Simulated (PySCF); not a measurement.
# C₃H₇NOSi: core binding energies at several levels of theory, part 3 of 4

PySCF 2.14.0. Atoms count from 0. Earlier steps stand in the parts before.

## 7. Core-electron binding energies: HF, X2C

The job: settings as JSON, then the geometry in Å.

```
{"job": {"kind": "xps", "xc": "HF"}, "charge": 0, "multiplicity": 1}
C      2.531843    -0.261499    -0.145566
O      1.247935     0.300136    -0.131875
Si    -0.180019    -0.543610    -0.133154
C     -1.497581     0.814509    -0.135559
C     -2.840301     0.274617    -0.119875
N     -3.899442    -0.194143    -0.108243
H      3.271807     0.552560    -0.151017
H      2.719275    -0.886445     0.746389
H      2.701959    -0.882938    -1.043336
H     -0.322808    -1.391006     1.087882
H     -0.316600    -1.392941    -1.353638
H     -1.338207     1.457217     0.745453
H     -1.353795     1.442010    -1.030076
```

Level: delta-SCF UKS HF, pcX-2 on the ionised atom, pcseg-1 elsewhere, spin-free X2C.

What it wrote:

```text
ground state, core basis on atom 0 (C), 154 functions
  cycle   1  E = -536.41399854  |g| = 7.08e-01
  cycle   2  E = -536.49484347  |g| = 5.48e-01
  cycle   3  E = -536.55590651  |g| = 8.63e-02
  cycle   4  E = -536.55839039  |g| = 3.93e-02
  cycle   5  E = -536.55875315  |g| = 8.39e-03
  cycle   6  E = -536.55877959  |g| = 3.46e-03
  cycle   7  E = -536.55878384  |g| = 9.18e-04
  cycle   8  E = -536.55878413  |g| = 2.08e-04
  E(ground) = -536.55878413 Eh
hole in C 1s of atom 0
  cycle   1  E = -525.25594683  |g| = 1.48e+00
  cycle   2  E = -525.61359302  |g| = 7.47e-01
  cycle   3  E = -525.78884774  |g| = 1.19e-01
  cycle   4  E = -525.79432097  |g| = 3.75e-02
  cycle   5  E = -525.79512566  |g| = 1.83e-02
  cycle   6  E = -525.79569332  |g| = 1.10e-02
  cycle   7  E = -525.79601905  |g| = 5.00e-03
  cycle   8  E = -525.79606467  |g| = 2.54e-03
  cycle   9  E = -525.79607370  |g| = 8.73e-04
  cycle  10  E = -525.79607506  |g| = 4.44e-04
  E(ion) = -525.79607506 Eh   <S^2> = 0.7935   hole on atom = 1.000   binding energy = 292.868 eV
ground state, core basis on atom 1 (O), 154 functions
  cycle   1  E = -536.59420182  |g| = 3.88e-02
  cycle   2  E = -536.59434032  |g| = 8.64e-03
  cycle   3  E = -536.59435084  |g| = 5.12e-03
  cycle   4  E = -536.59435504  |g| = 5.42e-04
  cycle   5  E = -536.59435518  |g| = 2.26e-04
  E(ground) = -536.59435518 Eh
hole in O 1s of atom 1
  cycle   1  E = -516.01195626  |g| = 2.21e+00
  cycle   2  E = -516.53672098  |g| = 1.17e+00
  cycle   3  E = -516.82813512  |g| = 1.04e-01
  cycle   4  E = -516.83124329  |g| = 2.09e-02
  cycle   5  E = -516.83157239  |g| = 1.18e-02
  cycle   6  E = -516.83168880  |g| = 6.29e-03
  cycle   7  E = -516.83172080  |g| = 2.19e-03
  cycle   8  E = -516.83172525  |g| = 5.89e-04
  cycle   9  E = -516.83172570  |g| = 2.15e-04
  E(ion) = -516.83172570 Eh   <S^2> = 0.7684   hole on atom = 1.000   binding energy = 537.769 eV
ground state, core basis on atom 2 (Si), 165 functions
  cycle   1  E = -536.63417157  |g| = 8.36e-02
  cycle   2  E = -536.63457333  |g| = 2.89e-02
  cycle   3  E = -536.63469506  |g| = 1.13e-02
  cycle   4  E = -536.63471914  |g| = 9.41e-04
  cycle   5  E = -536.63471954  |g| = 4.00e-04
  E(ground) = -536.63471954 Eh
hole in Si 1s of atom 2
  cycle   1  E = -467.65175530  |g| = 4.32e+00
  cycle   2  E = -468.58992965  |g| = 1.01e+00
  cycle   3  E = -468.69036595  |g| = 1.17e-01
  cycle   4  E = -468.69406953  |g| = 5.46e-02
  cycle   5  E = -468.69524827  |g| = 1.09e-02
  cycle   6  E = -468.69532422  |g| = 4.93e-03
  cycle   7  E = -468.69534971  |g| = 2.47e-03
  cycle   8  E = -468.69535891  |g| = 1.32e-03
  cycle   9  E = -468.69536370  |g| = 6.11e-04
  cycle  10  E = -468.69536487  |g| = 3.67e-04
  E(ion) = -468.69536487 Eh   <S^2> = 0.7545   hole on atom = 1.000   binding energy = 1848.724 eV
hole in Si 2p of atom 2
  cycle   1  E = -532.36727840  |g| = 1.21e+00
  cycle   2  E = -532.64818770  |g| = 4.09e-01
  cycle   3  E = -532.68089222  |g| = 5.69e-02
  cycle   4  E = -532.68202881  |g| = 3.28e-02
  cycle   5  E = -532.68253763  |g| = 8.90e-03
  cycle   6  E = -532.68262159  |g| = 4.91e-03
  cycle   7  E = -532.68265986  |g| = 2.54e-03
  cycle   8  E = -532.68267176  |g| = 1.13e-03
  cycle   9  E = -532.68267501  |g| = 4.30e-04
  E(ion) = -532.68267501 Eh   <S^2> = 0.7596   hole on atom = 1.002   binding energy = 107.541 eV
  2p3/2 = 107.353 eV   2p1/2 = 107.948 eV
ground state, core basis on atom 3 (C), 154 functions
  cycle   1  E = -536.56018778  |g| = 2.99e-02
  cycle   2  E = -536.56032062  |g| = 7.25e-03
  cycle   3  E = -536.56032930  |g| = 5.10e-03
  cycle   4  E = -536.56033512  |g| = 8.47e-04
  cycle   5  E = -536.56033538  |g| = 3.44e-04
  E(ground) = -536.56033538 Eh
hole in C 1s of atom 3
  cycle   1  E = -525.28297092  |g| = 1.50e+00
  cycle   2  E = -525.62263013  |g| = 7.83e-01
  cycle   3  E = -525.82492204  |g| = 1.69e-01
  cycle   4  E = -525.83442803  |g| = 7.80e-02
  cycle   5  E = -525.83716471  |g| = 1.65e-02
  cycle   6  E = -525.83754993  |g| = 9.17e-03
  cycle   7  E = -525.83774410  |g| = 4.01e-03
  cycle   8  E = -525.83778663  |g| = 2.40e-03
  cycle   9  E = -525.83780153  |g| = 2.13e-03
  cycle  10  E = -525.83781546  |g| = 2.01e-03
  cycle  11  E = -525.83785176  |g| = 1.80e-03
  cycle  12  E = -525.83793331  |g| = 1.20e-03
  cycle  13  E = -525.83797726  |g| = 5.37e-04
  cycle  14  E = -525.83797999  |g| = 3.21e-04
  E(ion) = -525.83797999 Eh   <S^2> = 0.8031   hole on atom = 1.000   binding energy = 291.770 eV
ground state, core basis on atom 4 (C), 154 functions
  cycle   1  E = -536.56512718  |g| = 3.16e-02
  cycle   2  E = -536.56524877  |g| = 6.24e-03
  cycle   3  E = -536.56525683  |g| = 3.29e-03
  cycle   4  E = -536.56525905  |g| = 8.76e-04
  cycle   5  E = -536.56525925  |g| = 2.76e-04
  E(ground) = -536.56525925 Eh
hole in C 1s of atom 4
  cycle   1  E = -525.28317687  |g| = 1.49e+00
  cycle   2  E = -525.48320735  |g| = 9.80e-01
  cycle   3  E = -525.77493201  |g| = 2.98e-01
  cycle   4  E = -525.80889560  |g| = 6.26e-02
  cycle   5  E = -525.81174664  |g| = 3.00e-02
  cycle   6  E = -525.81380373  |g| = 2.88e-02
  cycle   7  E = -525.81636583  |g| = 2.82e-02
  cycle   8  E = -525.82135652  |g| = 2.64e-02
  cycle   9  E = -525.81549280  |g| = 7.38e-02
  cycle  10  E = -525.82830180  |g| = 1.55e-02
  cycle  11  E = -525.82993497  |g| = 3.81e-03
  cycle  12  E = -525.83001990  |g| = 1.04e-03
  cycle  13  E = -525.83000148  |g| = 2.19e-03
  cycle  14  E = -525.83002381  |g| = 4.74e-04
  cycle  15  E = -525.83002494  |g| = 6.50e-05
  E(ion) = -525.83002494 Eh   <S^2> = 1.3434   hole on atom = 1.000   binding energy = 292.121 eV
ground state, core basis on atom 5 (N), 154 functions
  cycle   1  E = -536.57170071  |g| = 3.04e-02
  cycle   2  E = -536.57175765  |g| = 1.49e-02
  cycle   3  E = -536.57179590  |g| = 6.49e-03
  cycle   4  E = -536.57180457  |g| = 3.35e-04
  E(ground) = -536.57180457 Eh
hole in N 1s of atom 5
  cycle   1  E = -520.99521506  |g| = 1.82e+00
  cycle   2  E = -521.27022131  |g| = 1.21e+00
  cycle   3  E = -521.67485796  |g| = 2.09e-01
  cycle   4  E = -521.69145628  |g| = 5.32e-02
  cycle   5  E = -521.69337511  |g| = 2.56e-02
  cycle   6  E = -521.69514452  |g| = 1.95e-02
  cycle   7  E = -521.69687401  |g| = 1.41e-02
  cycle   8  E = -521.69788494  |g| = 7.75e-03
  cycle   9  E = -521.69806874  |g| = 1.70e-03
  cycle  10  E = -521.69807257  |g| = 8.05e-04
  cycle  11  E = -521.69807375  |g| = 4.17e-04
  E(ion) = -521.69807375 Eh   <S^2> = 0.9317   hole on atom = 1.000   binding energy = 404.735 eV
```

Run time: 33 s. Hardware: 1 thread of Arm Neoverse V1, shared host; peak memory 0.54 GiB.

Binding energies by hole, beside the orbital energy of the ground state; the difference holds orbital relaxation and, for a density functional, its self-interaction error:

| hole | stands for | environment | ΔSCF (eV; 2p as the shell's mean) | −ε (eV) | ⟨S²⟩ |
| --- | --- | --- | --- | --- | --- |
| C1s on C0 | C0 | methyl carbon bonded to O | 292.87 | 307.6 | 0.794 |
| O1s on O1 | O1 | oxygen bonded to C, Si | 537.77 | 560.1 | 0.768 |
| Si1s on Si2 | Si2 | silicon bonded to C, O, 2 H | 1848.72 | 1877.1 | 0.754 |
| Si2p on Si2 | Si2 | silicon bonded to C, O, 2 H | 107.55 | 116.1 | 0.760 |
| C1s on C3 | C3 | sp3 CH2 bonded to Si, α to a nitrile | 291.77 | 306.9 | 0.803 |
| C1s on C4 | C4 | nitrile carbon | 292.12 (doubtful) | 307.0 | 1.343 |
| N1s on N5 | N5 | nitrile nitrogen | 404.73 (doubtful) | 423.9 | 0.932 |

Doubtful: the ion did not converge, its hole moved, or its ⟨S²⟩ is well above 0.75.

With the spin-orbit splitting: Si2 2p3/2 107.35, 2p1/2 107.95 eV. The table gives each 2p level as the mean over the whole 2p shell (two parts 2p3/2, one part 2p1/2), which differs a little from the single hole in the log.

## 8. Core-electron binding energies: SCAN, X2C

Settings changed since step 7:

```diff
@@ -1,2 +1,2 @@
-{"job": {"kind": "xps", "xc": "HF"}, "charge": 0, "multiplicity": 1}
+{"job": {"kind": "xps", "basis": "pcX-1"}, "charge": 0, "multiplicity": 1}
 C      2.531843    -0.261499    -0.145566
```

Level: delta-SCF UKS SCAN, pcX-1 on the ionised atom, pcseg-1 elsewhere, spin-free X2C.

What it wrote:

```text
ground state, core basis on atom 0 (C), 133 functions
  cycle   1  E = -538.39010470  |g| = 7.24e-01
  cycle   2  E = -537.99769826  |g| = 1.53e+00
  cycle   3  E = -538.48433809  |g| = 2.68e-01
  cycle   4  E = -538.49822480  |g| = 1.31e-01
  cycle   5  E = -538.50174013  |g| = 4.09e-02
  cycle   6  E = -538.50212496  |g| = 6.82e-03
  cycle   7  E = -538.50213664  |g| = 2.09e-03
  cycle   8  E = -538.50213748  |g| = 6.19e-04
  cycle   9  E = -538.50213551  |g| = 9.36e-05
  E(ground) = -538.54529410 Eh
hole in C 1s of atom 0
  cycle   1  E = -527.19615795  |g| = 1.49e+00
  cycle   2  E = -524.38549415  |g| = 2.41e+00
  cycle   3  E = -527.15136100  |g| = 1.10e+00
  cycle   4  E = -527.64924082  |g| = 4.65e-01
  cycle   5  E = -527.69101436  |g| = 3.23e-01
  cycle   6  E = -527.72233331  |g| = 2.07e-01
  cycle   7  E = -527.74035225  |g| = 2.23e-02
  cycle   8  E = -527.74060014  |g| = 8.04e-03
  cycle   9  E = -527.74064164  |g| = 2.24e-03
  cycle  10  E = -527.74064607  |g| = 1.38e-03
  cycle  11  E = -527.74064734  |g| = 5.98e-04
  cycle  12  E = -527.74064801  |g| = 2.32e-04
  E(ion) = -527.78283062 Eh   <S^2> = 0.7710   hole on atom = 1.000   binding energy = 292.862 eV
ground state, core basis on atom 1 (O), 133 functions
  cycle   1  E = -538.50518335  |g| = 4.11e-02
  cycle   2  E = -538.50494680  |g| = 4.73e-02
  cycle   3  E = -538.50552630  |g| = 5.64e-03
  cycle   4  E = -538.50552756  |g| = 5.93e-03
  cycle   5  E = -538.50553439  |g| = 9.23e-04
  cycle   6  E = -538.50553256  |g| = 4.08e-04
  E(ground) = -538.54586426 Eh
hole in O 1s of atom 1
  cycle   1  E = -517.89400930  |g| = 2.22e+00
  cycle   2  E = -516.05575987  |g| = 2.61e+00
  cycle   3  E = -518.29355377  |g| = 8.68e-01
  cycle   4  E = -518.50139455  |g| = 6.55e-01
  cycle   5  E = -518.61699642  |g| = 4.40e-01
  cycle   6  E = -518.70937200  |g| = 5.28e-02
  cycle   7  E = -518.71047325  |g| = 1.06e-02
  cycle   8  E = -518.71051602  |g| = 4.86e-03
  cycle   9  E = -518.71052809  |g| = 1.19e-03
  cycle  10  E = -518.71052991  |g| = 4.70e-04
  E(ion) = -518.75142083 Eh   <S^2> = 0.7612   hole on atom = 1.000   binding energy = 538.634 eV
ground state, core basis on atom 2 (Si), 145 functions
  cycle   1  E = -538.60151115  |g| = 1.82e-01
  cycle   2  E = -538.60157117  |g| = 3.60e-02
  cycle   3  E = -538.60145190  |g| = 3.49e-02
  cycle   4  E = -538.60158293  |g| = 1.98e-02
  cycle   5  E = -538.60165819  |g| = 6.47e-03
  cycle   6  E = -538.60166646  |g| = 4.37e-04
  E(ground) = -538.60301864 Eh
hole in Si 1s of atom 2
  cycle   1  E = -469.63476262  |g| = 4.35e+00
  cycle   2  E = -469.67050068  |g| = 2.16e+00
  cycle   3  E = -470.10033906  |g| = 1.06e+00
  cycle   4  E = -470.44342016  |g| = 7.20e-01
  cycle   5  E = -470.64389878  |g| = 3.02e-01
  cycle   6  E = -470.68379927  |g| = 1.01e-01
  cycle   7  E = -470.68745026  |g| = 3.56e-02
  cycle   8  E = -470.68799847  |g| = 6.08e-03
  cycle   9  E = -470.68801496  |g| = 2.35e-03
  cycle  10  E = -470.68801823  |g| = 5.53e-04
  cycle  11  E = -470.68801946  |g| = 1.73e-04
  E(ion) = -470.69701385 Eh   <S^2> = 0.7522   hole on atom = 1.000   binding energy = 1847.817 eV
hole in Si 2p of atom 2
  cycle   1  E = -534.29261299  |g| = 1.23e+00
  cycle   2  E = -534.13940741  |g| = 1.12e+00
  cycle   3  E = -534.49427987  |g| = 4.98e-01
  cycle   4  E = -534.57828726  |g| = 2.69e-01
  cycle   5  E = -534.60668997  |g| = 1.02e-01
  cycle   6  E = -534.61057623  |g| = 4.37e-02
  cycle   7  E = -534.61139360  |g| = 6.31e-03
  cycle   8  E = -534.61141075  |g| = 2.22e-03
  cycle   9  E = -534.61141349  |g| = 5.28e-04
  cycle  10  E = -534.61141464  |g| = 1.91e-04
  E(ion) = -534.62325737 Eh   <S^2> = 0.7514   hole on atom = 1.002   binding energy = 108.295 eV
  2p3/2 = 108.048 eV   2p1/2 = 108.670 eV
ground state, core basis on atom 3 (C), 133 functions
  cycle   1  E = -538.50126437  |g| = 4.73e-02
  cycle   2  E = -538.50112886  |g| = 5.20e-02
  cycle   3  E = -538.50179467  |g| = 1.07e-02
  cycle   4  E = -538.50180296  |g| = 7.35e-03
  cycle   5  E = -538.50181410  |g| = 3.23e-03
  cycle   6  E = -538.50181700  |g| = 8.07e-04
  cycle   7  E = -538.50181710  |g| = 1.37e-04
  E(ground) = -538.54578689 Eh
hole in C 1s of atom 3
  cycle   1  E = -527.21288916  |g| = 1.51e+00
  cycle   2  E = -526.10440964  |g| = 2.07e+00
  cycle   3  E = -527.36839039  |g| = 9.38e-01
  cycle   4  E = -527.64678173  |g| = 5.34e-01
  cycle   5  E = -527.77352036  |g| = 8.82e-02
  cycle   6  E = -527.77632338  |g| = 3.66e-02
  cycle   7  E = -527.77681460  |g| = 1.46e-02
  cycle   8  E = -527.77690384  |g| = 4.45e-03
  cycle   9  E = -527.77692011  |g| = 1.83e-03
  cycle  10  E = -527.77692645  |g| = 1.25e-03
  cycle  11  E = -527.77693031  |g| = 6.20e-04
  cycle  12  E = -527.77693114  |g| = 3.07e-04
  E(ion) = -527.81887122 Eh   <S^2> = 0.7679   hole on atom = 1.000   binding energy = 291.894 eV
ground state, core basis on atom 4 (C), 133 functions
  cycle   1  E = -538.50041811  |g| = 5.08e-02
  cycle   2  E = -538.49886047  |g| = 9.72e-02
  cycle   3  E = -538.50075456  |g| = 3.04e-02
  cycle   4  E = -538.50097087  |g| = 4.56e-03
  cycle   5  E = -538.50097534  |g| = 8.63e-04
  cycle   6  E = -538.50097634  |g| = 3.64e-04
  E(ground) = -538.54674724 Eh
hole in C 1s of atom 4
  cycle   1  E = -527.22046408  |g| = 1.50e+00
  cycle   2  E = -520.58222519  |g| = 2.88e+00
  cycle   3  E = -522.30261968  |g| = 2.28e+00
  cycle   4  E = -527.53438724  |g| = 7.21e-01
  cycle   5  E = -527.59205639  |g| = 6.01e-01
  cycle   6  E = -527.74876852  |g| = 1.27e-01
  cycle   7  E = -527.75710180  |g| = 3.87e-02
  cycle   8  E = -527.75803181  |g| = 1.32e-02
  cycle   9  E = -527.75816952  |g| = 7.02e-03
  cycle  10  E = -527.75825106  |g| = 3.77e-03
  cycle  11  E = -527.75829388  |g| = 2.68e-03
  cycle  12  E = -527.75831009  |g| = 1.20e-03
  cycle  13  E = -527.75831152  |g| = 2.91e-04
  E(ion) = -527.80165337 Eh   <S^2> = 0.8164   hole on atom = 1.000   binding energy = 292.389 eV
ground state, core basis on atom 5 (N), 133 functions
  cycle   1  E = -538.50299870  |g| = 7.82e-02
  cycle   2  E = -538.49329943  |g| = 2.24e-01
  cycle   3  E = -538.50417490  |g| = 1.11e-02
  cycle   4  E = -538.50420046  |g| = 5.08e-03
  cycle   5  E = -538.50420746  |g| = 6.01e-04
  cycle   6  E = -538.50420662  |g| = 1.91e-04
  E(ground) = -538.54644448 Eh
hole in N 1s of atom 5
  cycle   1  E = -522.92823508  |g| = 1.84e+00
  cycle   2  E = -516.89914243  |g| = 2.94e+00
  cycle   3  E = -521.03923448  |g| = 1.95e+00
  cycle   4  E = -523.55436753  |g| = 3.32e-01
  cycle   5  E = -523.59776231  |g| = 2.21e-01
  cycle   6  E = -523.61770802  |g| = 9.33e-02
  cycle   7  E = -523.62132990  |g| = 3.67e-02
  cycle   8  E = -523.62185356  |g| = 1.39e-02
  cycle   9  E = -523.62196490  |g| = 4.15e-03
  cycle  10  E = -523.62199784  |g| = 2.44e-03
  cycle  11  E = -523.62200690  |g| = 1.95e-03
  cycle  12  E = -523.62200839  |g| = 4.62e-04
  E(ion) = -523.66395985 Eh   <S^2> = 0.8079   hole on atom = 1.000   binding energy = 404.973 eV
```

Run time: 34 s. Hardware: 1 thread of Arm Neoverse V1, shared host; peak memory 0.54 GiB.

Binding energies by hole, beside the orbital energy of the ground state; the difference holds orbital relaxation and, for a density functional, its self-interaction error:

| hole | stands for | environment | ΔSCF (eV; 2p as the shell's mean) | −ε (eV) | ⟨S²⟩ |
| --- | --- | --- | --- | --- | --- |
| C1s on C0 | C0 | methyl carbon bonded to O | 292.86 | 275.3 | 0.771 |
| O1s on O1 | O1 | oxygen bonded to C, Si | 538.63 | 516.8 | 0.761 |
| Si1s on Si2 | Si2 | silicon bonded to C, O, 2 H | 1847.82 | 1794.5 | 0.752 |
| Si2p on Si2 | Si2 | silicon bonded to C, O, 2 H | 108.26 | 97.3 | 0.751 |
| C1s on C3 | C3 | sp3 CH2 bonded to Si, α to a nitrile | 291.89 | 274.8 | 0.768 |
| C1s on C4 | C4 | nitrile carbon | 292.39 | 274.6 | 0.816 |
| N1s on N5 | N5 | nitrile nitrogen | 404.97 | 385.6 | 0.808 |

With the spin-orbit splitting: Si2 2p3/2 108.05, 2p1/2 108.67 eV. The table gives each 2p level as the mean over the whole 2p shell (two parts 2p3/2, one part 2p1/2), which differs a little from the single hole in the log.

(Part 3 of 4 ends here.)
